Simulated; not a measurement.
# Cu3F: one candidate structure, part 2 of 3

Where does Cu3F go from the start given, anti-ReO3 type (Pm-3m, No. 221)?

DFT PBE, scalar-relativistic, plane waves, PAW. Earlier steps stand in the parts before.

## Step 4: The relaxation

input.yaml

```yaml
crystal:
  lattice:
    - [4.2130601505, 0.0, 0.0]
    - [0.0, 4.2130601505, 0.0]
    - [0.0, 0.0, 4.2130601505]
  atoms:
    - { symbol: Cu, position: [0.5, 0.0, 0.0] }
    - { symbol: Cu, position: [0.0, 0.5, 0.0] }
    - { symbol: Cu, position: [0.0, 0.0, 0.5] }
    - { symbol: F, position: [0.0, 0.0, 0.0] }
basis:
  ecutwfc: 420
kpoints:
  mp_grid: { grid: [12, 12, 12] }
hamiltonian:
  xc: pbe
scf:
  occupations: { method: gaussian, width: 0.1 }
output:
  forces: true
  stress: true
  eigenvalues: true
  write_density: true
  write_potential: true
  elf: true
  volumetric_format: npy
relax:
  adjacent_minimum: "off"
  f_tol: 0.01
  max_steps: 80
  cell: { stress_tol: 0.05 }
```

Command:

```bash
$ dft run input.yaml --threads 1 --pin off --max-ram 2560MiB --backend cpu --events-out ev --progress --plain --runs-dir out
```

What it wrote:

```text
Warning: RAYON_NUM_THREADS=1 ignored (pool sized by the plan → 1); use --threads N
Engine: dft, aarch64-unknown-linux-gnu
Pseudopotentials: kind: paw
Pseudopotential: Cu, paw, valence charge 19, recommended cutoff 420 eV (normal), Cu.paw
Pseudopotential: F, paw, valence charge 7, recommended cutoff 420 eV (normal), F.paw
Functional definition: PBE
  parameter kappa = 0.804
  parameter beta = 0.06672455060314922
  exchange = pbe_x(kappa = kappa, mu = beta*pi^2/3)
  correlation = pbe_c(beta = beta)
Crystal: 4 atoms, lattice volume = 74.781 Å³
Basis set: ecut = 420 eV, 1419 PW (Γ), exchange–correlation on 60×60×60 points (8 copies of the dense FFT grid, shifted against one another)
Bands: 39, of which v1, the nominal top of the filled ones, is band 32 counted from 1 (31 counted from 0)
Symmetry: 48 space group operations
Space group: Pm-3m (ITA 221), of the structure as read, at distance tolerance 4.2e-5 Å
k-points: 84 of 1728
Non-local potential: Cu, projectors of the file, l = 0: 3, l = 1: 2, l = 2: 3, l = 3: 1
Non-local potential: F, projectors of the file, l = 0: 2, l = 1: 2, l = 2: 1
PAW form: soft (Blöchl's): semilocal exchange-correlation on the pseudo side does not see the compensation charge
PAW one-centre angular grid: Cu, 590 points (default); XC on 64 Gauss nodes
PAW one-centre angular grid: F, 110 points (default); XC on 64 Gauss nodes
Initial density: superposition of atomic densities (neutral atoms: chi_scale 0, normalization atom), corrected by the library's trained network
Initial wavefunctions: pseudopotential atomic-orbital guess
Functional: x = pbe(κ = 0.804, μ = 0.2195149727645171), c = pbe(β = 0.06672455060314922)
SCF iter   1: F=—  HF=-20679.131912 eV  |F-HF|=—  |Δ(HF+E_count)|=         —  Δρ=4.88e-3  dr2=1.19e-2  ethr=1.77e-3  ⟨swp⟩=5.7  Hψ=11521  notcnv=0  defer=13
preconditioner: auto → LDOS  [metal: Δε(μ)=0.015 eV  Ē_g=8.916 eV  σ=0.100 eV  W_gap=0.09  n_scr=26 (ndim 8)  ℏωp=27.2 eV  f_vac=0.180  D(μ)=1.85/eV (n_scr^D=18)  β→1.0]
SCF iter   2: F=—  HF=-20679.132913 eV  |F-HF|=—  |Δ(HF+E_count)|=   1.00e-3  Δρ=4.09e-3  dr2=6.98e-3  ethr=1.86e-5  ⟨swp⟩=2.0  Hψ=5642  notcnv=0  defer=78
SCF iter   3: F=—  HF=-20679.133315 eV  |F-HF|=—  |Δ(HF+E_count)|=   4.02e-4  Δρ=4.13e-3  dr2=7.45e-3  ethr=1.09e-5  ⟨swp⟩=2.1  Hψ=5620  notcnv=0  defer=78
SCF iter   4: F=—  HF=-20679.131920 eV  |F-HF|=—  |Δ(HF+E_count)|=   1.39e-3  Δρ=1.53e-3  dr2=1.08e-3  ethr=1.09e-5  ⟨swp⟩=2.4  Hψ=4063  notcnv=0  defer=78
SCF iter   5: F=—  HF=-20679.131727 eV  |F-HF|=—  |Δ(HF+E_count)|=   1.93e-4  Δρ=1.99e-4  dr2=1.96e-5  ethr=1.69e-6  ⟨swp⟩=2.0  Hψ=4383  notcnv=0  defer=78
SCF iter   6: F=—  HF=-20679.132213 eV  |F-HF|=—  |Δ(HF+E_count)|=   4.86e-4  Δρ=2.79e-5  dr2=4.99e-7  ethr=3.06e-8  ⟨swp⟩=2.0  Hψ=4796  notcnv=0  defer=78
SCF iter   7: F=—  HF=-20679.132213 eV  |F-HF|=—  |Δ(HF+E_count)|=   5.03e-8  Δρ=1.46e-5  dr2=1.06e-7  ethr=1.56e-10  ⟨swp⟩=11.3  Hψ=21528  notcnv=0
SCF iter   8: F=-20679.132213 eV  HF=-20679.132213 eV  |F-HF|=2.95e-10  |Δ(HF+E_count)|=   9.78e-9  Δρ=1.81e-6  dr2=1.77e-9  ethr=1.56e-10  ⟨swp⟩=7.6  Hψ=19128  notcnv=0
SCF 1 converged in 8 iterations: F = -20679.132213 eV  dr2 = 1.77e-9
relax step   1: F+E_penalty+E_count = -20679.13221348 eV  Δ(F+E_penalty+E_count) = +0.000e0 eV  max|allowed force component| = 2.597e-29 eV/Å  Δτ_max = 0.0000 Å  P = +0.198 GPa  Ω = 74.781 Å³  (8 SCF iters, dr2 threshold 1.00e-7 eV, accepted)
Crystal: 4 atoms, lattice volume = 74.920 Å³
Initial density: handed on by an earlier stage of this run
Initial wavefunctions: those handed on with the density
iter 1 solved again at ethr=9.19e-8 eV; its pass at ethr=3.10e-3 eV (dr2=5.88e-5 eV) is discarded
SCF iter   1: F=—  HF=-20679.131663 eV  |F-HF|=—  |Δ(HF+E_count)|=         —  Δρ=2.61e-4  dr2=6.61e-5  ethr=9.19e-8  ⟨swp⟩=2.2  Hψ=13341  notcnv=0
preconditioner: auto → LDOS  [metal: Δε(μ)=0.014 eV  Ē_g=8.883 eV  σ=0.100 eV  W_gap=0.08  n_scr=26 (ndim 8)  ℏωp=27.1 eV  f_vac=0.183  D(μ)=1.89/eV (n_scr^D=18)  β→1.0]
SCF iter   2: F=—  HF=-20679.132144 eV  |F-HF|=—  |Δ(HF+E_count)|=   4.82e-4  Δρ=3.14e-4  dr2=4.24e-5  ethr=9.19e-8  ⟨swp⟩=2.0  Hψ=4877  notcnv=0
SCF iter   3: F=—  HF=-20679.132140 eV  |F-HF|=—  |Δ(HF+E_count)|=   4.01e-6  Δρ=1.82e-4  dr2=1.86e-5  ethr=6.62e-8  ⟨swp⟩=2.0  Hψ=4615  notcnv=0
SCF iter   4: F=—  HF=-20679.132137 eV  |F-HF|=—  |Δ(HF+E_count)|=   3.89e-6  Δρ=4.79e-5  dr2=2.31e-6  ethr=2.91e-8  ⟨swp⟩=2.9  Hψ=5127  notcnv=0
SCF iter   5: F=—  HF=-20679.132136 eV  |F-HF|=—  |Δ(HF+E_count)|=   5.45e-7  Δρ=1.58e-5  dr2=2.24e-7  ethr=3.62e-9  ⟨swp⟩=1.9  Hψ=3863  notcnv=0
SCF iter   6: F=-20679.132136 eV  HF=-20679.132136 eV  |F-HF|=3.37e-9  |Δ(HF+E_count)|=   4.83e-8  Δρ=2.40e-6  dr2=5.71e-9  ethr=1.53e-10  ⟨swp⟩=7.4  Hψ=18066  notcnv=0
SCF 2 converged in 6 iterations: F = -20679.132136 eV  dr2 = 5.71e-9
relax step   2: F+E_penalty+E_count = -20679.13213600 eV  Δ(F+E_penalty+E_count) = +7.748e-5 eV  max|allowed force component| = 1.571e-29 eV/Å  Δτ_max = 0.0000 Å  P = +0.110 GPa  Ω = 74.920 Å³  energy of the carried Pulay correction = -2.101e-4 eV  (6 SCF iters, dr2 threshold 9.80e-8 eV, accepted)
Crystal: 4 atoms, lattice volume = 75.091 Å³
iter 1 solved again at ethr=1.46e-7 eV; its pass at ethr=3.10e-3 eV (dr2=9.35e-5 eV) is discarded
SCF iter   1: F=—  HF=-20679.131466 eV  |F-HF|=—  |Δ(HF+E_count)|=         —  Δρ=3.27e-4  dr2=1.05e-4  ethr=1.46e-7  ⟨swp⟩=2.1  Hψ=13224  notcnv=0
preconditioner: auto → LDOS  [metal: Δε(μ)=0.015 eV  Ē_g=8.871 eV  σ=0.100 eV  W_gap=0.09  n_scr=26 (ndim 8)  ℏωp=27.1 eV  f_vac=0.183  D(μ)=1.88/eV (n_scr^D=18)  β→1.0]
SCF iter   2: F=—  HF=-20679.131459 eV  |F-HF|=—  |Δ(HF+E_count)|=   6.55e-6  Δρ=3.99e-4  dr2=6.78e-5  ethr=1.46e-7  ⟨swp⟩=2.1  Hψ=4744  notcnv=0
SCF iter   3: F=—  HF=-20679.131942 eV  |F-HF|=—  |Δ(HF+E_count)|=   4.83e-4  Δρ=1.92e-4  dr2=2.26e-5  ethr=1.06e-7  ⟨swp⟩=2.0  Hψ=4867  notcnv=0
SCF iter   4: F=—  HF=-20679.131935 eV  |F-HF|=—  |Δ(HF+E_count)|=   7.11e-6  Δρ=5.68e-5  dr2=3.48e-6  ethr=3.54e-8  ⟨swp⟩=2.4  Hψ=4640  notcnv=0
SCF iter   5: F=—  HF=-20679.131934 eV  |F-HF|=—  |Δ(HF+E_count)|=   8.11e-7  Δρ=1.91e-5  dr2=3.33e-7  ethr=5.44e-9  ⟨swp⟩=1.9  Hψ=4111  notcnv=0
SCF iter   6: F=-20679.131934 eV  HF=-20679.131934 eV  |F-HF|=4.05e-9  |Δ(HF+E_count)|=   7.29e-8  Δρ=2.95e-6  dr2=7.66e-9  ethr=4.69e-11  ⟨swp⟩=6.0  Hψ=20167  notcnv=0
SCF 3 converged in 6 iterations: F = -20679.131934 eV  dr2 = 7.66e-9
relax step   3: F+E_penalty+E_count = -20679.13193442 eV  Δ(F+E_penalty+E_count) = +2.016e-4 eV  max|allowed force component| = 6.048e-30 eV/Å  Δτ_max = 0.0000 Å  P = +0.001 GPa  Ω = 75.091 Å³  energy of the carried Pulay correction = -4.709e-4 eV  (6 SCF iters, dr2 threshold 3.00e-8 eV, accepted)
Initial wavefunctions: pseudopotential atomic-orbital guess (no wavefunctions were taken with the density)
iter 1 solved again at ethr=4.07e-8 eV; its pass at ethr=3.10e-3 eV (dr2=2.60e-5 eV) is discarded
SCF iter   1: F=—  HF=-20679.131928 eV  |F-HF|=—  |Δ(HF+E_count)|=         —  Δρ=2.92e-5  dr2=1.27e-7  ethr=4.07e-8  ⟨swp⟩=3.0  Hψ=19973  notcnv=0
preconditioner: auto → LDOS  [metal: Δε(μ)=0.015 eV  Ē_g=8.868 eV  σ=0.100 eV  W_gap=0.08  n_scr=26 (ndim 8)  ℏωp=27.1 eV  f_vac=0.183  D(μ)=1.89/eV (n_scr^D=18)  β→1.0]
SCF iter   2: F=—  HF=-20679.132425 eV  |F-HF|=—  |Δ(HF+E_count)|=   4.97e-4  Δρ=5.02e-5  dr2=9.83e-7  ethr=1.98e-10  ⟨swp⟩=2.9  Hψ=7330  notcnv=0
SCF iter   3: F=—  HF=-20679.132425 eV  |F-HF|=—  |Δ(HF+E_count)|=   1.63e-7  Δρ=1.05e-5  dr2=2.88e-8  ethr=1.98e-10  ⟨swp⟩=2.0  Hψ=5970  notcnv=0
SCF iter   4: F=—  HF=-20679.132425 eV  |F-HF|=—  |Δ(HF+E_count)|=   2.39e-8  Δρ=7.85e-6  dr2=2.48e-8  ethr=4.49e-11  ⟨swp⟩=2.0  Hψ=5466  notcnv=0
SCF iter   5: F=—  HF=-20679.132425 eV  |F-HF|=—  |Δ(HF+E_count)|=  9.82e-10  Δρ=4.29e-6  dr2=7.49e-9  ethr=3.87e-11  ⟨swp⟩=1.0  Hψ=3276  notcnv=0
SCF iter   6: F=—  HF=-20679.132425 eV  |F-HF|=—  |Δ(HF+E_count)|=   1.02e-9  Δρ=9.60e-7  dr2=3.87e-10  ethr=1.17e-11  ⟨swp⟩=2.6  Hψ=4552  notcnv=0
SCF iter   7: F=-20679.132425 eV  HF=-20679.132425 eV  |F-HF|=3.64e-12  |Δ(HF+E_count)|=  5.46e-11  Δρ=1.32e-7  dr2=6.76e-12  ethr=1.00e-12  ⟨swp⟩=4.3  Hψ=15825  notcnv=0
SCF 4 converged in 7 iterations: F = -20679.132425 eV  dr2 = 6.76e-12
relax step   4: F+E_penalty+E_count = -20679.13242500 eV  Δ(F+E_penalty+E_count) = -4.906e-4 eV  max|allowed force component| = 1.880e-29 eV/Å  Δτ_max = 0.0000 Å  P = +0.008 GPa  Ω = 75.091 Å³  stress off target by 8.20e-3 GPa  SCF on the basis re-selected at this cell (its energy is not comparable with the rows above)  (7 SCF iters)
basis re-selected at this cell: Δ(F+E_penalty+E_count) = -4.906e-4 eV, ΔP = +0.007 GPa vs the last step (what re-selecting the basis moved, of the pressure what is left beyond the Pulay correction that the steps carried, after the strain that the cell walked since its last selection, with what the two solves' SCF thresholds leave and, on support functions, any second-order correction that the steps lacked; it is no measure of the basis error at this ecutwfc). This SCF's stress stands 8.20e-3 GPa from its target on what of the cell is left free (relax.cell.stress_tol is 5.00e-2 GPa) and its largest allowed force component is 1.88e-29 eV/Å (relax.f_tol is 1.00e-2 eV/Å): within both
SCF converged after 7 iterations
Free energy (F): -20679.132425 eV
Harris-Foulkes:  -20679.132425 eV  (|F-HF|=3.64e-12)
Internal energy: -20679.122981 eV  (E = F + TS)
E sigma→0 (E₀):  -20679.127703 eV
Entropy (-TS):   -0.009444 eV (-2.361 meV/atom)
Fermi energy:    7.460176 eV
--- Per-component energies (eV) ---
  E_band       = -1615.899000
  E_kinetic    = 1103.943844
  E_local      = -17398.732991  (includes V_loc(G=0)·N_el)
  E_nonlocal   = 1285.857573
  E_hartree    = 7659.502921
  E_xc         = -337.879182
  E_vxc        = -434.607806  (∫ρ·V_xc dr)
  E_paw        = -5226.709638  (= ΣΔE_a)
  E_vpaw       = -1491.367657  (= ΣTr[D̂ρ^β])
  E_aug_tail   = 0.002617  (compensation charges beyond the density's cutoff)
  E_ewald      = -7765.108126
  E_smearing   = -0.009444  (= −TS)
  E_closure    = 0.000000  (closes the sum)
  Σ components = -20679.132425   (vs F -20679.132425, Δ=0.00e0)
--- Forces (eV/Å), atoms counted from 1 ---
  atom   1  Cu    -0.00000000    -0.00000000     0.00000000
  atom   2  Cu    -0.00000000     0.00000000    -0.00000000
  atom   3  Cu    -0.00000000    -0.00000000     0.00000000
  atom   4  F      0.00000000     0.00000000     0.00000000
  max |Σ_I F_I| component: 3.42e-29 eV/Å
--- Stress (GPa, compression-positive) ---
        0.008204       0.000000      -0.000000
        0.000000       0.008204      -0.000000
       -0.000000      -0.000000       0.008204
  P = ⅓ Tr σ = 0.0082 GPa (0.082 kbar)
--- Band table (eV; the first three rows and the last of 84) ---
  k-point 0: bands = ["-104.5158", "-104.5146", "-104.5146", "-61.9563", "-61.9563", "-61.9563", "-61.9156", "-61.9156", "-61.9156", "-61.9151", "-61.9151", "-61.9151", "-18.9218", "-0.6472", "-0.6472", "-0.6472", "2.6472", "4.5426", "4.5426", "4.5426", "4.7113", "4.7113", "5.4350", "5.4350", "5.4350", "5.4717", "5.4717", "5.5223", "5.7886", "5.8318", "5.8318", "5.8318", "10.9230", "10.9230", "11.3679", "11.3679", "11.3679", "16.2614", "17.1353"]
  k-point 1: bands = ["-104.5158", "-104.5147", "-104.5146", "-61.9563", "-61.9563", "-61.9563", "-61.9156", "-61.9156", "-61.9156", "-61.9151", "-61.9151", "-61.9151", "-18.9194", "-0.7081", "-0.6513", "-0.6513", "2.7206", "4.5476", "4.5622", "4.5622", "4.7127", "4.7316", "5.4301", "5.4326", "5.4326", "5.4722", "5.4843", "5.5542", "5.7778", "5.8140", "5.8140", "5.8318", "10.1563", "10.9562", "11.4289", "11.4289", "12.1104", "16.4426", "16.7652"]
  k-point 2: bands = ["-104.5158", "-104.5147", "-104.5147", "-61.9562", "-61.9562", "-61.9562", "-61.9158", "-61.9156", "-61.9156", "-61.9152", "-61.9152", "-61.9151", "-18.9128", "-0.8645", "-0.6616", "-0.6616", "2.9254", "4.5616", "4.6184", "4.6184", "4.7153", "4.7896", "5.4164", "5.4264", "5.4264", "5.4732", "5.4875", "5.6627", "5.7458", "5.7631", "5.7631", "5.8318", "9.2439", "11.0562", "11.6097", "11.6097", "12.9629", "15.9729", "16.3079"]
  k-point 83: bands = ["-104.5151", "-104.5151", "-104.5151", "-61.9656", "-61.9507", "-61.9507", "-61.9202", "-61.9202", "-61.9202", "-61.9114", "-61.9114", "-61.9114", "-18.8137", "-1.4411", "-1.4411", "-1.4411", "4.6589", "4.9520", "4.9520", "4.9520", "5.0589", "5.0589", "5.0589", "5.5495", "5.5495", "5.7738", "5.7738", "5.7738", "6.1469", "6.1469", "6.1469", "8.3716", "8.3716", "8.3716", "10.2589", "10.2589", "10.2589", "11.7136", "12.8387"]
--- Relaxed structure (3 steps of the walk, 3 accepted, 1 SCFs on fresh bases) ---
  F+E_penalty+E_count = -20679.13242500 eV   max|allowed force component| = 1.880e-29 eV/Å   (the final SCF, on the basis selected at the relaxed cell)
  cell:  # Å, volume = 75.0914 Å³
    - [4.218876379930679, 8.024708101613482e-35, 3.209883240645393e-35]
    - [8.024708101613482e-35, 4.218876379930679, 0.0]
    - [0.0, 0.0, 4.218876379930679]
  atoms:
    - { symbol: Cu, position: [0.5, 6.975300077008212e-39, 1.1160480132308958e-38] }
    - { symbol: Cu, position: [6.696288070203626e-38, 0.5, 1.1160480118449799e-38] }
    - { symbol: Cu, position: [5.208224053486495e-38, -3.022630045179129e-38, 0.5] }
    - { symbol: F, position: [-3.720160040580411e-38, 8.835380082530626e-39, -3.7201600417930455e-39] }
```

Wall time 65 s (1 thread of Arm Neoverse V1, shared host); peak memory 0.46 GiB.

Step by step:

| step | E - E(step 1) (eV/cell) | largest force component (eV/Å) | pressure (GPa) | volume (Å³) |
| --- | --- | --- | --- | --- |
| 1 | 0.0000 | 0.0000 | 0.20 | 74.78 |
| 2 | 0.0001 | 0.0000 | 0.11 | 74.92 |
| 3 | 0.0003 | 0.0000 | 0.00 | 75.09 |
| 4 | -0.0002 | 0.0000 | 0.01 | 75.09 |

Step 1 is the start. Step 4 repeats the geometry before it on a plane-wave basis chosen anew for that cell, so its energy need not be comparable with the rows above.

|  | before | after | change |
| --- | --- | --- | --- |
| a (Å) | 4.213 | 4.219 | +0.1 % |
| b (Å) | 4.213 | 4.219 | +0.1 % |
| c (Å) | 4.213 | 4.219 | +0.1 % |
| volume (Å³/atom) | 18.70 | 18.77 | +0.4 % |
| shortest distance (Å) | 2.107 | 2.109 | +0.1 % |
| space group (0.01 Å) | Pm-3m | Pm-3m | same |

Forces and stress were held to the start's 48 operations: a distortion of lower symmetry was not tested.

Density in a lattice plane of the grid's cell (edges 4.22 and 4.22 Å, at 0.000 of the third edge), which holds Cu and F.

Ten even steps from ' ' (0.04 e/Å³) to '@' (70.56 e/Å³):
```
....                ::==**==::                ..
                      ..::..                    
                                                
                                                
                                                
                                                
                                                
::..                                          ..
**==::                                      ::==
@@##--..                                  ..--##
**==::                                      ::==
::..                                          ..
                                                
                                                
                                                
                                                
                                                
                      ..::..                    
....                ::==**==::                ..
......            ..--##@@##--..            ....
```
Columns run along the first of these edges and rows up along the second, over one cell in 24 and 20 even steps from the bottom left corner. Atoms in the plane (fractional): Cu at (0.50, 0.00), Cu at (0.00, 0.50), F at (1.00, 1.00).

ELF in the same plane.

Ten even steps from '0' (0.10) to '9' (0.92):
```
678862000247874200026887
888741000124442100014788
776520000011111000002567
332100000000100000000123
000000000000000000000000
000000000000000000000000
111000000000000000000011
442110000000000000001124
874210000000000000001247
996210000000000000001269
874210000000000000001247
442110000000000000001124
111000000000000000000011
000000000000000000000000
000000000000000000000000
332100000000100000000123
776520000011111000002567
888741000124442100014788
678862000247874200026887
457862001269996210026875
```
Columns run along the first of these edges and rows up along the second, over one cell in 24 and 20 even steps from the bottom left corner. Atoms in the plane (fractional): Cu at (0.50, 0.00), Cu at (0.00, 0.50), F at (1.00, 1.00).

Both are smooth fields of the valence electrons: close to the nuclei they are not physical.

The highest ELF values outside the cores: 0.81 in the shell around F, 0.6 Å from F.

## Step 5: Variant: xc_grid 2, occupations.method tetrahedron, n_extra_bands 8, width left out

input.yaml

```yaml
crystal:
  lattice:
    - [4.2188763799, 0.0, 0.0]
    - [0.0, 4.2188763799, 0.0]
    - [0.0, 0.0, 4.2188763799]
  atoms:
    - { symbol: Cu, position: [0.5, 0.0, 0.0] }
    - { symbol: Cu, position: [0.0, 0.5, 0.0] }
    - { symbol: Cu, position: [0.0, 0.0, 0.5] }
    - { symbol: F, position: [0.0, 0.0, 0.0] }
basis:
  ecutwfc: 420
  xc_grid: 2
kpoints:
  mp_grid: { grid: [12, 12, 12] }
hamiltonian:
  xc: pbe
scf:
  occupations: { method: tetrahedron }
  n_extra_bands: 8
output:
  forces: true
  eigenvalues: true
  stress: true
```

Command:

```bash
$ dft run input.yaml --threads 1 --pin off --max-ram 2560MiB --backend cpu --events-out ev --progress --plain --runs-dir out
```

What it wrote, shortened:

```text
Warning: output.forces, output.stress, relax.cell or npt_langevin: where a Kohn–Sham band that disperses or a degenerate level is filled in part under the method tetrahedron, the forces or the stress that this run publishes need not agree with its energy (scf.occupations.method in the [...]
Warning: RAYON_NUM_THREADS=1 ignored (pool sized by the plan → 1); use --threads N
scf.n_extra_bands = 8 over 32 filled bands (N_el = 64.0): the run solves 40 bands
[...]
[... 2 set-up lines as earlier in the session ...]
[...]
Free energy (F): -20679.128575 eV
[...]
E sigma→0 (E₀):  -20679.128575 eV
Entropy (-TS):   -0.000002 eV (-0.001 meV/atom)
Fermi energy:    7.490073 eV
[...]
--- Forces (eV/Å), atoms counted from 1 ---
  atom   1  Cu    -0.00000000    -0.00000000    -0.00000000
  atom   2  Cu     0.00000000    -0.00000000    -0.00000000
  atom   3  Cu     0.00000000     0.00000000    -0.00000000
  atom   4  F     -0.00000000    -0.00000000     0.00000000
[...]
--- Stress (GPa, compression-positive) ---
        0.058306       0.000000       0.000000
        0.000000       0.058306       0.000000
        0.000000       0.000000       0.058306
  P = ⅓ Tr σ = 0.0583 GPa (0.583 kbar)
--- Band table (eV; the first three rows and the last of 84) ---
[...]
```

Wall time 14 s (1 thread of Arm Neoverse V1, shared host); peak memory 0.43 GiB.

| run | ending | energy change | pressure (GPa) | gap (eV) | force (eV/Å) | cycles | time |
| --- | --- | --- | --- | --- | --- | --- | --- |
| step 4 | converged | 0 | 0.0 | 0.00 | 0.00 | - | 65 s |
| variant | converged | -0.2 meV/atom (σ→0) | 0.1 | 0.00 | 0.00 | 7 | 14 s |

Changing the smearing and band count leaves the energy as it was (-0.2 meV/atom).

## Step 6: Stability test: the unmoved cell on a coarse mesh

input.yaml

```yaml
crystal:
  lattice:
    - [0.0, 4.2188763799, 0.0]
    - [0.0, 0.0, 4.2188763799]
    - [8.4377527599, 0.0, 0.0]
  atoms:
    - { symbol: Cu, position: [0.0, 0.0, 0.25] }
    - { symbol: Cu, position: [0.0, 0.0, 0.75] }
    - { symbol: Cu, position: [0.5, 0.0, 0.0] }
    - { symbol: Cu, position: [0.5, 0.0, 0.5] }
    - { symbol: Cu, position: [0.0, 0.5, 0.0] }
    - { symbol: Cu, position: [0.0, 0.5, 0.5] }
    - { symbol: F, position: [0.0, 0.0, 0.5] }
    - { symbol: F, position: [0.0, 1.0, 0.0] }
basis:
  ecutwfc: 420
kpoints:
  mp_grid: { grid: [6, 6, 4] }
hamiltonian:
  xc: pbe
scf:
  occupations: { method: gaussian, width: 0.1 }
output:
  forces: true
  stress: true
  eigenvalues: true
```

Command:

```bash
$ dft run input.yaml --threads 1 --pin off --max-ram 2560MiB --backend cpu --events-out ev --progress --plain --runs-dir out
```

What it wrote, shortened:

```text
Warning: RAYON_NUM_THREADS=1 ignored (pool sized by the plan → 1); use --threads N
[...]
[... 4 set-up lines as earlier in the session ...]
[...]
Crystal: 8 atoms, lattice volume = 150.183 Å³
[...]
  atom   5  Cu     0.00000000    -0.00000000    -0.00000000
  atom   6  Cu     0.00000000     0.00000000     0.00000000
  atom   7  F      0.00000000    -0.00000000    -0.00000000
  atom   8  F      0.00000000    -0.00000000     0.00000000
[...]
--- Stress (GPa, compression-positive) ---
       -0.044662       0.000000       0.000000
        0.000000       0.107300       0.000000
        0.000000      -0.000000       0.107300
  P = ⅓ Tr σ = 0.0566 GPa (0.566 kbar)
--- Band table (eV; the first three rows and the last of 30) ---
[...]
```

Wall time 24 s (1 thread of Arm Neoverse V1, shared host); peak memory 0.53 GiB.

The cell is 2 times the relaxed one, so that distortions of longer period can show.

[end of part 2 of 3]
